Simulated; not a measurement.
The system is Ti2O.

```
CELL_PARAMETERS angstrom
2.91940 0.00000 0.00000
-1.45970 2.52827 0.00000
0.00000 0.00000 4.71300
ATOMIC_POSITIONS crystal
Ti 0.33333 0.66667 0.72126
Ti 0.66667 0.33333 0.27874
O 0.00000 0.00000 0.00000
```

| Item | Value |
| --- | --- |
| Program | unnamed code |
| Task | single point |
| Functional | PBEsol |
| Potentials or basis | built-in PAW |
| Cutoff | 420 eV (not typed: the program's choice for these potentials) |
| k mesh | 10 × 10 × 6 |
| Occupations | fermi-dirac, width 0.05 eV |
| Spin | no spin polarisation |

On this cell: pressure 4.4 GPa; largest force 1.329 eV/Å; band gap on the k mesh none (metal or under the smearing width).

The same run follows on a disturbed copy (atoms moved at random, drawn with an rms of 0.05 Å):

```
Ti O
1.0
     2.91940    0.00000    0.00000
    -1.45970    2.52827    0.00000
     0.00000    0.00000    4.71300
Ti O
2 1
Direct
  0.34209 0.66171 0.72915
  0.67207 0.34325 0.28370
  0.01266 0.01127 0.00122
```

Question: What changes?

Answer: The energy (extrapolated to zero smearing) moves by -2.6 meV/atom; pressure 4.6 GPa; largest force 1.335 eV/Å; band gap on the k mesh none (metal or under the smearing width).

Forces on the atoms (eV/Å):
```
Ti  -0.075  0.204  1.008
Ti   0.104 -0.003 -1.331
O   -0.029 -0.200  0.322
```

Stress tensor (GPa, compression positive):
```
 3.34 -0.34  0.07
-0.34  2.85 -0.29
 0.07 -0.29  7.46
```

Caveats: semilocal functionals often make such compounds metallic where correlation or magnetic order opens a gap, which also shifts bond lengths; the PAW data sets come from PBE, with cores solved anew for the run's functional, which leaves a small shift of forces and pressure; forces of over 1 eV/Å show positions far from the minimum, so gaps and moduli don't describe the material at rest (some runs).

Timing: of two timed runs behind this (PBEsol single point; inputs of 3 atoms), the shorter needed 1.8 s of wall time and the longer 14 s, on one thread of Intel Xeon at 2.3 GHz. Launch command: `dft run input.yaml --threads 1 --pin off --max-ram 3584MiB --backend cpu --events-out ev --progress --plain --runs-dir out`. The hosts were shared with other jobs. The program was a development build.
